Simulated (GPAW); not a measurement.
# HfGe (P-6m2) in GPAW: single point with PBE

Aim: the single point of HfGe with PBE.

Everything below comes from runs of GPAW 26.7.0. Logs are shortened: lines on timing, memory, paths and dates and some standing lists are left out, and cuts for length are marked. The log counts tension as positive stress, the text compression.

## (1) The structure

The structure is hexagonal, space group P-6m2 (No. 187). Conventional cell: a = 3.934 Å, b = 3.934 Å, c = 3.510 Å, α = 90.00°, β = 90.00°, γ = 120.00°. Around Hf (site symmetry -6m2) lie 3 Ge at 2.27 Å. Ge (site symmetry -6m2) is surrounded by 3 Hf at 2.27 Å.

The cell was built by a generator and needn't be a form met in nature.

## (2) Single point, PBE

run.py reads:

```python
from ase.dft.bandgap import bandgap
from ase.io import read, write
from ase.units import GPa
from gpaw import GPAW, PW

atoms = read('POSCAR')

calc = GPAW(mode=PW(500),
            xc='PBE',
            kpts={'size': (6, 6, 6), 'gamma': True},
            occupations={'name': 'fermi-dirac', 'width': 0.05},
            nbands=18,
            maxiter=120,
            txt='gpaw.txt')
atoms.calc = calc
energy = atoms.get_potential_energy()
forces = atoms.get_forces()
stress = atoms.get_stress()
calc.write('gs.gpw')
write('result.traj', atoms)
print(f'Energy: {energy:.6f} eV')
print('Forces (eV/A):')
print(forces.round(4))
print('Stress (GPa):', (stress / GPa).round(3))
print('Fermi level:', round(calc.get_fermi_level(), 4), 'eV')
print(f'Gap: {bandgap(calc)[0]:.4f} eV, direct: {bandgap(calc, direct=True)[0]:.4f} eV')
```

POSCAR reads:

```
HfGe
1.0
    3.9335093854      0.0000000000      0.0000000000
   -1.9667546927      3.4065190538      0.0000000000
    0.0000000000      0.0000000000      3.5096193900
Hf Ge
1 1
Direct
    0.0000000000      0.0000000000      0.5000000000
    0.3333333333      0.6666666667      0.5000000000
```

Potentials or basis: GPAW PAW data sets (gpaw-data 1.2.1), pw.

The run is started by

```
$ OMP_NUM_THREADS=1 python run.py
```

gpaw.txt:

```text
__  _  _
 | _ |_)|_||  |
 |__||  | ||/\| - 26.7.0

Input parameters:
  mode=PW(ecut=500.0),
  kpts=MonkhorstPack(size=(6, 6, 6), gamma=True),
  maxiter=120,
  nbands=18,
  occupations=Occupations(name='fermi-dirac', width=0.05),
  xc=XC(name='PBE')

Diagonalizing LCAO Hamiltonian
Converting LCAO to pw mode

         Ge
       Hf

Atoms  # Å, Bohr magnetons
|   | symbol |         x |        y |        z |    initial magnetic moments |
|---|--------|-----------|----------|----------|-----------------------------|
| 0 |     Hf |  0.000000 | 0.000000 | 1.754810 | ( 0.0000,  0.0000,  0.0000) |
| 1 |     Ge | -0.000000 | 2.271013 | 1.754810 | ( 0.0000,  0.0000,  0.0000) |

Unit cell  # Å
| periodic |         x |        y |        z |  lengths |     angles |
|----------|-----------|----------|----------|----------|------------|
|      yes |  3.933509 | 0.000000 | 0.000000 | 3.933509 |  90.000000 |
|      yes | -1.966755 | 3.406519 | 0.000000 | 3.933509 |  90.000000 |
|      yes |  0.000000 | 0.000000 | 3.509619 | 3.509619 | 120.000000 |

Number of symmetries: 12
Symmetry operations  # r_c * U_cc + t_c -> r_c
|    | kind |            matrix            |
|----|------|------------------------------|
|  0 |  σ   |  1, 1, 0,  0,-1, 0,  0, 0, 1 |
|  1 |  C2  |  1, 1, 0,  0,-1, 0,  0, 0,-1 |
|  2 |  E   |  1, 0, 0,  0, 1, 0,  0, 0, 1 |
|  3 |  σ   |  1, 0, 0,  0, 1, 0,  0, 0,-1 |
|  4 |  C3  |  0, 1, 0, -1,-1, 0,  0, 0, 1 |
|  5 |  S3  |  0, 1, 0, -1,-1, 0,  0, 0,-1 |
|  6 |  σ   |  0,-1, 0, -1, 0, 0,  0, 0, 1 |
|  7 |  C2  |  0,-1, 0, -1, 0, 0,  0, 0,-1 |
|  8 |  σ   | -1, 0, 0,  1, 1, 0,  0, 0, 1 |
|  9 |  C2  | -1, 0, 0,  1, 1, 0,  0, 0,-1 |
| 10 |  C3  | -1,-1, 0,  1, 0, 0,  0, 0, 1 |
| 11 |  S3  | -1,-1, 0,  1, 0, 0,  0, 0,-1 |

BZ-sampling:
  Number of BZ points: 216
  Number of IBZ points: 28

  Monkhorst-Pack size: [6, 6, 6]
  Monkhorst-Pack shift: [0.08333333333333333, 0.08333333333333333, 0.08333333333333333]

K-points  # in reciprocal-cell coordinates
|     |                                coordinates |     weight |
|-----|--------------------------------------------|------------|
|   0 | (  0.00000000,   0.00000000,   0.00000000) | 0.00462963 |
|   1 | (  0.00000000,   0.00000000,   0.16666667) | 0.00925926 |
|   2 | (  0.00000000,   0.00000000,   0.33333333) | 0.00925926 |
|   3 | (  0.00000000,   0.00000000,   0.50000000) | 0.00462963 |
|   4 | (  0.16666667,   0.00000000,   0.00000000) | 0.02777778 |
|   5 | (  0.16666667,   0.00000000,   0.16666667) | 0.05555556 |
|   6 | (  0.16666667,   0.00000000,   0.33333333) | 0.05555556 |
|   7 | (  0.16666667,   0.00000000,   0.50000000) | 0.02777778 |
|   8 | (  0.33333333,  -0.16666667,   0.00000000) | 0.02777778 |
|   9 | (  0.33333333,  -0.16666667,   0.16666667) | 0.05555556 |
| ... |                                            |            |
|  27 | (  0.50000000,   0.50000000,   0.50000000) | 0.01388889 |

Plane wave coefficients: 1207
Cutoff: 500.0 eV

Spin-components: 1 (collinear spins)
Bands:           18
Projectors:      11
Spin-degeneracy: 2
Datatype:        complex128

Parallelization:
  kpt:    1
  domain: 1
  band:   1

Density:
  Valence electrons: 16.0
  Components: 1
  Grid points: [21 21 20]
  Charge: 0.0  # |e|

Potential:
  Grid points: [21 21 20]

species:
  Hf:
    name:    Hafnium
    Z:       72.0
    valence: 12
    core:    60
    charge:  0.0  # [|e|]
    compensation charges:
      type: gauss
      rc: 0.41  # [Å]
      lmax: 2
    cutoffs:
      filter: 2.36  # [Å]
      core: 4.02  # [Å]
    projectors
    | kind |    occ | energy [eV] | rcut [Å] |
    |------|--------|-------------|----------|
    |   5s |  2.000 |     -66.831 |    1.397 |
    |   6s |  2.000 |      -5.097 |    1.397 |
    |   5p |  6.000 |     -35.599 |    1.307 |
    |   6p |  0.000 |      -1.401 |    1.307 |
    |   5d |  2.000 |      -2.699 |    1.334 |
    |    d |        |      24.513 |    1.334 |

    Using partial waves for Hf as LCAO basis

  Ge:
    name:    Germanium
    Z:       32.0
    valence: 4
    core:    28
    charge:  0.0  # [|e|]
    compensation charges:
      type: gauss
      rc: 0.32  # [Å]
      lmax: 2
    cutoffs:
      filter: 1.77  # [Å]
      core: 3.42  # [Å]
    projectors
    | kind |    occ | energy [eV] | rcut [Å] |
    |------|--------|-------------|----------|
    |   4s |  2.000 |     -11.726 |    1.005 |
    |   4p |  2.000 |      -3.896 |    1.005 |
    |    s |        |      15.485 |    1.005 |
    |    p |        |      23.315 |    1.005 |
    |    d |        |       0.000 |    1.005 |

    Using partial waves for Ge as LCAO basis

Reference energy: -466983.753128  # eV

eigensolver:
  PPCG
  Converge bands: occupied
  niter=2

density mixing:
  MSR1-Mixer
  Pratt-step length: 0.05
  Maximum mixing coefficient: 0.75
  Old densities: 10
  SVD Regularization: 0.005
  Good broyden scale: 1.0
  Trust region scale: 1.0
  Backstep threshold: 4.0
  History deletion threshold: 6.0
  Fourier metric: weight=20.0, sigma=0.015

occupation numbers:
  Fermi-Dirac:
    width: 0.0500  # eV

poisson solver:
  ecut: 4000.0  # eV

xc functional:
  name: PBE with 2 nearest neighbor stencil

convergence criteria:
- Maximum [total energy] change in last 3 cyles: 0.0005 eV / valence electron
- Maximum integral of absolute [dens]ity change: 0.0001 electrons / valence electron
- Maximum integral of absolute [eigenst]ate change: 4e-08 eV^2 / valence electron
maximum number of iterations: 120

SCF iterations
|iter     | |      energy | eigst |  dens |
|---------|-|-------------|-------|-------|
|iter:   1| |   -8.471481 | -0.10 |       |
|iter:   2| |   -8.340645 | -2.25 | -0.97 |
|iter:   3| |   -7.918126 | -1.38 | -1.02 |
|iter:   4| |   -7.918886 | -3.11 | -1.78 |
|iter:   5| |   -7.922000c| -3.49 | -2.06 |
|iter:   6| |   -7.922128c| -4.93 | -2.84 |
|iter:   7| |   -7.922114c| -6.40 | -3.43 |
|iter:   8| |   -7.922113c| -7.82c| -4.10c|

Converged in 8 steps
Energy contributions relative to reference atoms: (reference = -466983.753128)

Energy contributions:
  Kinetic:          73.346047
  Coulomb:         -62.393359
  Zero:             -0.477516
  External:          0.000000
  Xc:              -18.389432
  Entropy:          -0.015706
  Spinorbit:         0.000000
  ----------------------------
  Free energy:      -7.929966
  Extrapolated:     -7.922113

dipole moment: (-8.414134, -11.557472, 0.000094)  # |e|*Ang

Fermi level: 6.877
Eigenvalues  # (at kpt = [0.000, 0.000, 0.000])
| band index |      eig [eV] | occ [0-2] |
|------------|---------------|-----------|
|          0 |       -54.818 |     2.000 |
|          1 |       -23.853 |     2.000 |
|          2 |       -23.853 |     2.000 |
|          3 |       -23.748 |     2.000 |
|          4 |        -3.254 |     2.000 |
|          5 |         4.295 |     2.000 |
[... 8 lines left out ...]
|         14 |        16.528 |     0.000 |
|         15 |        19.288 |     0.000 |
|        ... |               |           |
|         17 |        22.091 |     0.000 |

No gap
No difference between direct/indirect transitions

Forces  # eV/Ang
|        x |        y |       z |
|----------|----------|---------|
| -0.00000 | -0.00000 | 0.00000 |  # Hf   0
|  0.00000 |  0.00000 | 0.00000 |  # Ge   1

Stress tensor  # eV/Ang^3
|         x |         y |        z |
|-----------|-----------|----------|
| -0.388127 |  0.000000 | 0.000000 |
|  0.000000 | -0.388127 | 0.000000 |
|  0.000000 |  0.000000 | 0.064255 |

# Writing to gs.gpw (mode='')
```

Wall time 11 s (1 thread of Arm Neoverse V1, shared host); peak memory 0.15 GiB.

Results:

* Free energy: -7.9300 eV
* Pressure: 38.0 GPa
* Band gap on the k mesh: none (metal or under the smearing width)

Stress tensor (GPa, compression positive):
```
 62.18   0.00   0.00
  0.00  62.18   0.00
  0.00   0.00 -10.29
```

Levels at points of the mesh, in eV from the Fermi level:
```csv
k point,band 6,band 7,band 8,band 9,band 10,band 11
"(0.00, 0.00, 0.00)",-2.58,-2.58,-1.34,2.52,3.06,3.06
"(0.00, 0.00, 0.50)",-3.24,-2.17,-2.17,1.36,1.36,4.91
"(0.50, 0.50, 0.00)",-3.78,-0.83,-0.09,0.16,1.48,2.74
"(0.50, 0.50, 0.50)",-3.37,-2.41,0.48,0.72,1.23,1.99
```

Caveat: the cutoff is short for stress and forces, so pressures can be off by a GPa or more; the pressure on the cell as given is tens of GPa. The run has no spin-orbit coupling, so splittings on Hf are missing.
